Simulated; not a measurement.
**RaGaGeH (BaGaGeH-type): from the first guess to the electronic structure**

Task: find the zero-pressure cell of RaGaGeH (BaGaGeH-type) and describe its electrons. The start comes from a prototype table, not from a measured structure.

Computed with an electronic-structure code (DFT PBEsol, scalar-relativistic, plane waves, PAW, unless a step's input says otherwise).

6 further runs of the same task are left out: 6 that didn't finish.

## (1) Starting point

The structure is trigonal, space group P3m1 (No. 156). Conventional cell: a = 4.669 Å, b = 4.669 Å, c = 5.621 Å, α = 90.00°, β = 90.00°, γ = 120.00°. Ra (site symmetry 3m) has 3 H at 2.77 Å as nearest neighbours. Ga (site symmetry 3m) has 1 H at 1.87 Å as nearest neighbours. Ge (site symmetry 3m) has 3 Ga at 2.76 Å as nearest neighbours. H (site symmetry 3m) is surrounded by 1 Ga at 1.87 Å.

As a file:

```cif
data_structure
_symmetry_space_group_name_H-M 'P3m1'
_symmetry_Int_Tables_number 156
_cell_length_a 4.6688
_cell_length_b 4.6688
_cell_length_c 5.6215
_cell_angle_alpha 90.000
_cell_angle_beta 90.000
_cell_angle_gamma 120.000
_cell_volume 106.12
loop_
_atom_site_label
_atom_site_type_symbol
_atom_site_symmetry_multiplicity
_atom_site_Wyckoff_symbol
_atom_site_fract_x
_atom_site_fract_y
_atom_site_fract_z
_atom_site_occupancy
Ra1 Ra 1 b 0.33333 0.66667 0.00000 1
Ga1 Ga 1 a 0.00000 0.00000 0.55060 1
Ge1 Ge 1 c 0.66667 0.33333 0.44630 1
H1 H 1 a 0.00000 0.00000 0.88300 1
```

## (2) The first run (PBEsol, 6×6×4 mesh)

File input.yaml:

```yaml
crystal:
  lattice:
    - [4.6687700006, 0.0, 0.0]
    - [-2.3343850003, 4.043273425, 0.0]
    - [0.0, 0.0, 5.6214539389]
  atoms:
    - { symbol: Ra, position: [0.3333333333, 0.6666666667, 0.0] }
    - { symbol: Ga, position: [0.0, 0.0, 0.5506] }
    - { symbol: Ge, position: [0.6666666667, 0.3333333333, 0.4463] }
    - { symbol: H, position: [0.0, 0.0, 0.883] }
basis:
  ecutwfc: 600
  ecutrho_ratio: 5
kpoints:
  mp_grid: { grid: [6, 6, 4] }
hamiltonian:
  xc: pbesol
scf:
  occupations: { method: gaussian, width: 0.05 }
output:
  forces: true
  stress: true
  eigenvalues: true
```

Standard output, cut to the lines that bear on the results:

```text
Warning: RAYON_NUM_THREADS=4 ignored (pool sized by the plan → 4); use --threads N
[...]
Pseudopotentials: kind: paw
Pseudopotential: Ra, paw, valence charge 20, recommended cutoff 540 eV (normal), Ra.paw
Pseudopotential: Ga, paw, valence charge 13, recommended cutoff 420 eV (normal), Ga.paw
Pseudopotential: Ge, paw, valence charge 14, recommended cutoff 420 eV (normal), Ge.paw
Pseudopotential: H, paw, valence charge 1, recommended cutoff 420 eV (normal), H.paw
Functional definition: PBEsol
[...]
Crystal: 4 atoms, lattice volume = 106.117 Å³
Basis set: ecut = 600 eV, 3575 PW (Γ), exchange–correlation on 90×90×108 points (8 copies of the dense FFT grid, shifted against one another)
[...]
SCF converged after 11 iterations
Free energy (F): -23199.103011 eV
[...]
E sigma→0 (E₀):  -23199.102726 eV
Entropy (-TS):   -0.000570 eV (-0.143 meV/atom)
Fermi energy:    7.608066 eV
[...]
--- Forces (eV/Å), atoms counted from 1 ---
  atom   1  Ra     0.00000000    -0.00000000    -0.00584615
  atom   2  Ga     0.00000000     0.00000000     0.31835205
  atom   3  Ge     0.00000000    -0.00000000     0.04590628
  atom   4  H     -0.00000000    -0.00000000    -0.35837409
[...]
--- Stress (GPa, compression-positive) ---
       -6.500813       0.000000      -0.000000
        0.000000      -6.500813       0.000000
       -0.000000       0.000000      -5.350631
  P = ⅓ Tr σ = -6.1174 GPa (-61.174 kbar)
--- Band table (eV; the first three rows and the last of 24) ---
[...]
```

Run time: 7.5 s. Hardware: 4 threads of an Arm CPU, shared host; peak memory 0.66 GiB.

Result: volume 26.529 Å³/atom, pressure -6.12 GPa, no gap.

## (3) Shape and atoms relaxed at this volume (PBEsol, 6×6×4 mesh)

input.yaml, as its differences from that of step 2:

```diff
@@ -23 +23,5 @@
   eigenvalues: true
+relax:
+  f_tol: 0.04
+  max_steps: 40
+  cell: { stress_tol: 0.4, fix: [volume] }
```

Standard output:

```text
Warning: RAYON_NUM_THREADS=4 ignored (pool sized by the plan → 4); use --threads N
Engine: dft, aarch64-unknown-linux-gnu
[... 6 set-up lines as earlier in the session ...]
  exchange = pbesol_x
  correlation = pbesol_c
Crystal: 4 atoms, lattice volume = 106.117 Å³
Basis set: ecut = 600 eV, 3575 PW (Γ), exchange–correlation on 90×90×108 points (8 copies of the dense FFT grid, shifted against one another)
Bands: 29, of which v1, the nominal top of the filled ones, is band 24 counted from 1 (23 counted from 0)
Symmetry: 6 space group operations
Space group: P3m1 (ITA 156), of the structure as read, at distance tolerance 4.7e-5 Å
k-points: 24 of 144 (time reversal used)
Non-local potential: Ra, projectors of the file, l = 0: 3, l = 1: 3, l = 2: 3, l = 3: 3
Non-local potential: Ga, projectors of the file, l = 0: 2, l = 1: 2, l = 2: 3, l = 3: 1
Non-local potential: Ge, projectors of the file, l = 0: 2, l = 1: 2, l = 2: 3, l = 3: 1
Non-local potential: H, projectors of the file, l = 0: 2, l = 1: 1
PAW form: soft (Blöchl's): semilocal exchange-correlation on the pseudo side does not see the compensation charge
PAW frozen core: Ra, regenerated for the run's functional, and the local potential with it (the file was generated under x = pbe(κ = 0.804, μ = 0.2195149727645171), c = pbe(β = 0.06672455060314922))
PAW frozen core: Ga, regenerated for the run's functional, and the local potential with it (the file was generated under x = pbe(κ = 0.804, μ = 0.2195149727645171), c = pbe(β = 0.06672455060314922))
PAW frozen core: Ge, regenerated for the run's functional, and the local potential with it (the file was generated under x = pbe(κ = 0.804, μ = 0.2195149727645171), c = pbe(β = 0.06672455060314922))
PAW one-centre angular grid: Ra, 590 points (default); XC on 64 Gauss nodes
PAW one-centre angular grid: Ga, 590 points (default); XC on 64 Gauss nodes
PAW one-centre angular grid: Ge, 590 points (default); XC on 64 Gauss nodes
PAW one-centre angular grid: H, 110 points (default); XC on 64 Gauss nodes
Initial density: superposition of atomic densities (chi_scale 0.1, normalization cell, long waves kept (reshape's long-wave potential 0.01 eV rms))
Initial wavefunctions: pseudopotential atomic-orbital guess
Functional: x = pbesol(κ = 0.804, μ = 0.12345679012345678), c = pbesol(β = 0.046)
SCF iter   1: F=—  HF=-23201.239994 eV  |F-HF|=—  |Δ(HF+E_count)|=         —  Δρ=5.21e-2  dr2=6.04e0  ethr=3.10e-3  ⟨swp⟩=9.3  Hψ=3602  notcnv=0
preconditioner: auto → Resta (q_TF=auto, 2.390 Å⁻¹)  ε∞=3.3  [insulator: Δε(μ)=0.145 eV  Ē_g=14.203 eV  σ=0.050 eV  W_gap=0.53  n_scr=22 (ndim 8)  ℏωp=21.6 eV  f_vac=0.000  D(μ)=0.36/eV (n_scr^D=0)  ε∞_Penn≈3.3]
SCF iter   2: F=—  HF=-23199.376963 eV  |F-HF|=—  |Δ(HF+E_count)|=    1.86e0  Δρ=1.85e-2  dr2=6.79e-1  ethr=3.10e-3  ⟨swp⟩=3.7  Hψ=1537  notcnv=0  defer=21
preconditioner: auto → Kerker (q_TF=auto, 2.390 Å⁻¹)  [metal: Δε(μ)=0.101 eV  Ē_g=12.291 eV  σ=0.050 eV  W_gap=0.50  n_scr=22 (ndim 8)  ℏωp=18.4 eV  f_vac=0.000  D(μ)=0.34/eV (n_scr^D=0)]
SCF iter   3: F=—  HF=-23199.149354 eV  |F-HF|=—  |Δ(HF+E_count)|=   2.28e-1  Δρ=1.01e-2  dr2=1.72e-1  ethr=1.42e-3  ⟨swp⟩=3.4  Hψ=1379  notcnv=0  defer=20
SCF iter   4: F=—  HF=-23199.103503 eV  |F-HF|=—  |Δ(HF+E_count)|=   4.59e-2  Δρ=4.72e-3  dr2=2.99e-2  ethr=3.59e-4  ⟨swp⟩=3.5  Hψ=1325  notcnv=0  defer=21
SCF iter   5: F=—  HF=-23199.104972 eV  |F-HF|=—  |Δ(HF+E_count)|=   1.47e-3  Δρ=1.82e-3  dr2=4.90e-3  ethr=6.24e-5  ⟨swp⟩=2.1  Hψ=1252  notcnv=0  defer=21
SCF iter   6: F=—  HF=-23199.102806 eV  |F-HF|=—  |Δ(HF+E_count)|=   2.17e-3  Δρ=8.02e-4  dr2=1.03e-3  ethr=1.02e-5  ⟨swp⟩=2.0  Hψ=1170  notcnv=0  defer=21
SCF iter   7: F=—  HF=-23199.102971 eV  |F-HF|=—  |Δ(HF+E_count)|=   1.65e-4  Δρ=2.52e-4  dr2=7.77e-5  ethr=2.14e-6  ⟨swp⟩=2.0  Hψ=997  notcnv=0  defer=21
SCF iter   8: F=—  HF=-23199.103008 eV  |F-HF|=—  |Δ(HF+E_count)|=   3.71e-5  Δρ=8.82e-5  dr2=1.11e-5  ethr=1.62e-7  ⟨swp⟩=2.0  Hψ=1119  notcnv=0  defer=21
SCF iter   9: F=—  HF=-23199.103010 eV  |F-HF|=—  |Δ(HF+E_count)|=   2.38e-6  Δρ=2.30e-5  dr2=1.12e-6  ethr=2.32e-8  ⟨swp⟩=2.1  Hψ=828  notcnv=0  defer=21
SCF iter  10: F=—  HF=-23199.103011 eV  |F-HF|=—  |Δ(HF+E_count)|=   1.43e-7  Δρ=6.13e-6  dr2=1.08e-7  ethr=2.33e-9  ⟨swp⟩=2.0  Hψ=986  notcnv=0  defer=21
SCF iter  11: F=-23199.103011 eV  HF=-23199.103011 eV  |F-HF|=1.96e-8  |Δ(HF+E_count)|=   9.78e-9  Δρ=3.89e-6  dr2=2.93e-8  ethr=2.08e-10  ⟨swp⟩=11.5  Hψ=3721  notcnv=0
SCF 1 converged in 11 iterations: F = -23199.103011 eV  dr2 = 2.93e-8
relax step   1: F+E_penalty+E_count = -23199.10301062 eV  Δ(F+E_penalty+E_count) = +0.000e0 eV  max|allowed force component| = 3.584e-1 eV/Å  Δτ_max = 0.0000 Å  P = -6.117 GPa  Ω = 106.117 Å³  fix = [volume]  reactions: volume -6.117 GPa  (11 SCF iters, dr2 threshold 1.00e-7 eV, accepted)
[... 12 lines left out ...]
relax step   2: F+E_penalty+E_count = -23199.13806252 eV  Δ(F+E_penalty+E_count) = -3.505e-2 eV  max|allowed force component| = 1.286e-1 eV/Å  Δτ_max = 0.0809 Å  P = -5.582 GPa  Ω = 106.117 Å³  energy of the carried Pulay correction = +7.822e-19 eV  fix = [volume]  reactions: volume -5.582 GPa  (6 SCF iters, dr2 threshold 4.00e-7 eV, accepted)
[... 11 lines left out ...]
relax step   3: F+E_penalty+E_count = -23199.13513089 eV  Δ(F+E_penalty+E_count) = +2.932e-3 eV  max|allowed force component| = 1.068e-1 eV/Å  Δτ_max = 0.1585 Å  P = -5.654 GPa  Ω = 106.117 Å³  energy of the carried Pulay correction = +2.347e-17 eV  fix = [volume]  (7 SCF iters, dr2 threshold 4.00e-7 eV, rejected (line search))
[... 13 lines left out ...]
relax step   4: F+E_penalty+E_count = -23199.13866535 eV  Δ(F+E_penalty+E_count) = -6.028e-4 eV  max|allowed force component| = 1.410e-1 eV/Å  Δτ_max = 0.0792 Å  P = -5.697 GPa  Ω = 106.117 Å³  energy of the carried Pulay correction = +2.347e-18 eV  fix = [volume]  reactions: volume -5.697 GPa  (9 SCF iters, accepted)
[... 9 lines left out ...]
relax step   5: F+E_penalty+E_count = -23199.14486150 eV  Δ(F+E_penalty+E_count) = -6.196e-3 eV  max|allowed force component| = 9.542e-3 eV/Å  Δτ_max = 0.0493 Å  P = -5.720 GPa  Ω = 106.117 Å³  energy of the carried Pulay correction = +2.347e-18 eV  fix = [volume]  reactions: volume -5.720 GPa  (6 SCF iters, dr2 threshold 4.00e-7 eV, accepted)
[... 8 lines left out ...]
relax step   6: F+E_penalty+E_count = -23199.14486393 eV  Δ(F+E_penalty+E_count) = -2.429e-6 eV  max|allowed force component| = 9.571e-3 eV/Å  Δτ_max = 0.0000 Å  P = -5.720 GPa  Ω = 106.117 Å³  fix = [volume]  reactions: volume -5.720 GPa  stress off target by 1.55e-3 GPa on what of the cell is left free  SCF on the basis re-selected at this cell (its energy is not comparable with the rows above)  (4 SCF iters)
basis re-selected at this cell: Δ(F+E_penalty+E_count) = -2.429e-6 eV, ΔP = +0.000 GPa vs the last step (what re-selecting the basis moved, of the pressure what is left beyond the Pulay correction that the steps carried, after the strain that the cell walked since its last selection, with what the two solves' SCF thresholds leave and, on support functions, any second-order correction that the steps lacked; it is no measure of the basis error at this ecutwfc). This SCF's stress stands 1.55e-3 GPa from its target on what of the cell is left free (relax.cell.stress_tol is 4.00e-1 GPa) and its largest allowed force component is 9.57e-3 eV/Å (relax.f_tol is 4.00e-2 eV/Å): within both
SCF converged after 4 iterations
Free energy (F): -23199.144864 eV
Harris-Foulkes:  -23199.144864 eV  (|F-HF|=3.31e-10)
Internal energy: -23199.144185 eV  (E = F + TS)
E sigma→0 (E₀):  -23199.144524 eV
Entropy (-TS):   -0.000679 eV (-0.170 meV/atom)
Fermi energy:    7.740860 eV
--- Per-component energies (eV) ---
  E_band       = -816.330566
  E_kinetic    = 560.312594
  E_local      = -7704.254257  (includes V_loc(G=0)·N_el)
  E_nonlocal   = 1333.011081
  E_hartree    = 3232.931274
  E_xc         = -743.866513
  E_vxc        = -326.813482  (∫ρ·V_xc dr)
  E_paw        = -15187.184997  (= ΣΔE_a)
  E_vpaw       = -1144.449890  (= ΣTr[D̂ρ^β])
  E_aug_tail   = 0.000255  (compensation charges beyond the density's cutoff)
  E_ewald      = -4692.092751
  E_core_change = 1.999129  (= ΣΔE_core)
  E_smearing   = -0.000679  (= −TS)
  E_closure    = 0.000000  (closes the sum)
  Σ components = -23199.144864   (vs F -23199.144864, Δ=0.00e0)
--- Forces (eV/Å), atoms counted from 1 ---
  atom   1  Ra     0.00000000     0.00000000    -0.00486147
  atom   2  Ga     0.00000000    -0.00000000     0.00832128
  atom   3  Ge     0.00000000     0.00000000     0.00610271
  atom   4  H     -0.00000000     0.00000000    -0.00957378
  max |Σ_I F_I| component: 1.13e-5 eV/Å
--- Stress (GPa, compression-positive) ---
       -5.719197       0.000000       0.000000
        0.000000      -5.719197      -0.000000
        0.000000      -0.000000      -5.721516
  P = ⅓ Tr σ = -5.7200 GPa (-57.200 kbar)
--- Band table (eV; the first three rows and the last of 24) ---
  k-point 0: bands = ["-56.1517", "-56.1481", "-56.1481", "-56.1425", "-56.1425", "-22.1817", "-16.0023", "-16.0023", "-15.9539", "-15.9539", "-15.9402", "-6.8231", "-6.7624", "-6.7624", "-6.7429", "-6.7429", "-4.0164", "-3.6928", "-3.6928", "-1.3749", "3.1213", "6.3556", "7.5103", "7.5103", "7.7862", "10.8397", "10.8869", "10.8869", "11.4977"]
[... 3 lines left out ...]
--- Relaxed structure (5 steps of the walk, 4 accepted, 1 SCFs on fresh bases) ---
  F+E_penalty+E_count = -23199.14486393 eV   max|allowed force component| = 9.571e-3 eV/Å   (the final SCF, on the basis selected at the relaxed cell)
  cell:  # Å, volume = 106.1168 Å³
    - [4.5928243191326334, -4.05172786979666e-33, 9.89792743060171e-18]
    - [-2.2964121595663167, 3.9775025354878286, -4.948963715300854e-18]
    - [1.1917644933072777e-17, 2.0009388737940107e-33, 5.808900650990956]
  atoms:
    - { symbol: Ra, position: [0.33333333333333326, 0.6666666666666666, 0.004912266462371342] }
    - { symbol: Ga, position: [9.63762558972836e-19, -3.268436343085367e-34, 0.5568437323157706] }
    - { symbol: Ge, position: [0.6666666666666665, 0.33333333333333326, 0.45462369459041674] }
    - { symbol: H, position: [-3.0068231915498603e-18, 4.396922547035409e-34, 0.8635203066314411] }
```

Run time: 42 s. Hardware: 4 threads of an Arm CPU, shared host; peak memory 0.72 GiB.

Relaxation path:

| step | energy from step 1 (meV/atom) | largest force component (eV/Å) | pressure (GPa) | volume (Å³/atom) |
| --- | --- | --- | --- | --- |
| 1 | 0.0 | 0.358 | -6.12 | 26.529 |
| 2 | -8.8 | 0.129 | -5.58 | 26.529 |
| 3 | -8.0 | 0.107 | -5.65 | 26.529 |
| 4 | -8.9 | 0.141 | -5.70 | 26.529 |
| 5 | -10.5 | 0.010 | -5.72 | 26.529 |
| 6 | -10.5 | 0.010 | -5.72 | 26.529 |

Step 1 is the start. Step 3 was tried and not accepted. Step 6 repeats the geometry before it on a plane-wave basis chosen anew for the final cell, which leaves the energy as it was.

In short: volume 26.529 Å³/atom, pressure -5.72 GPa, metallic.

(Continued in part 2 of 4.)
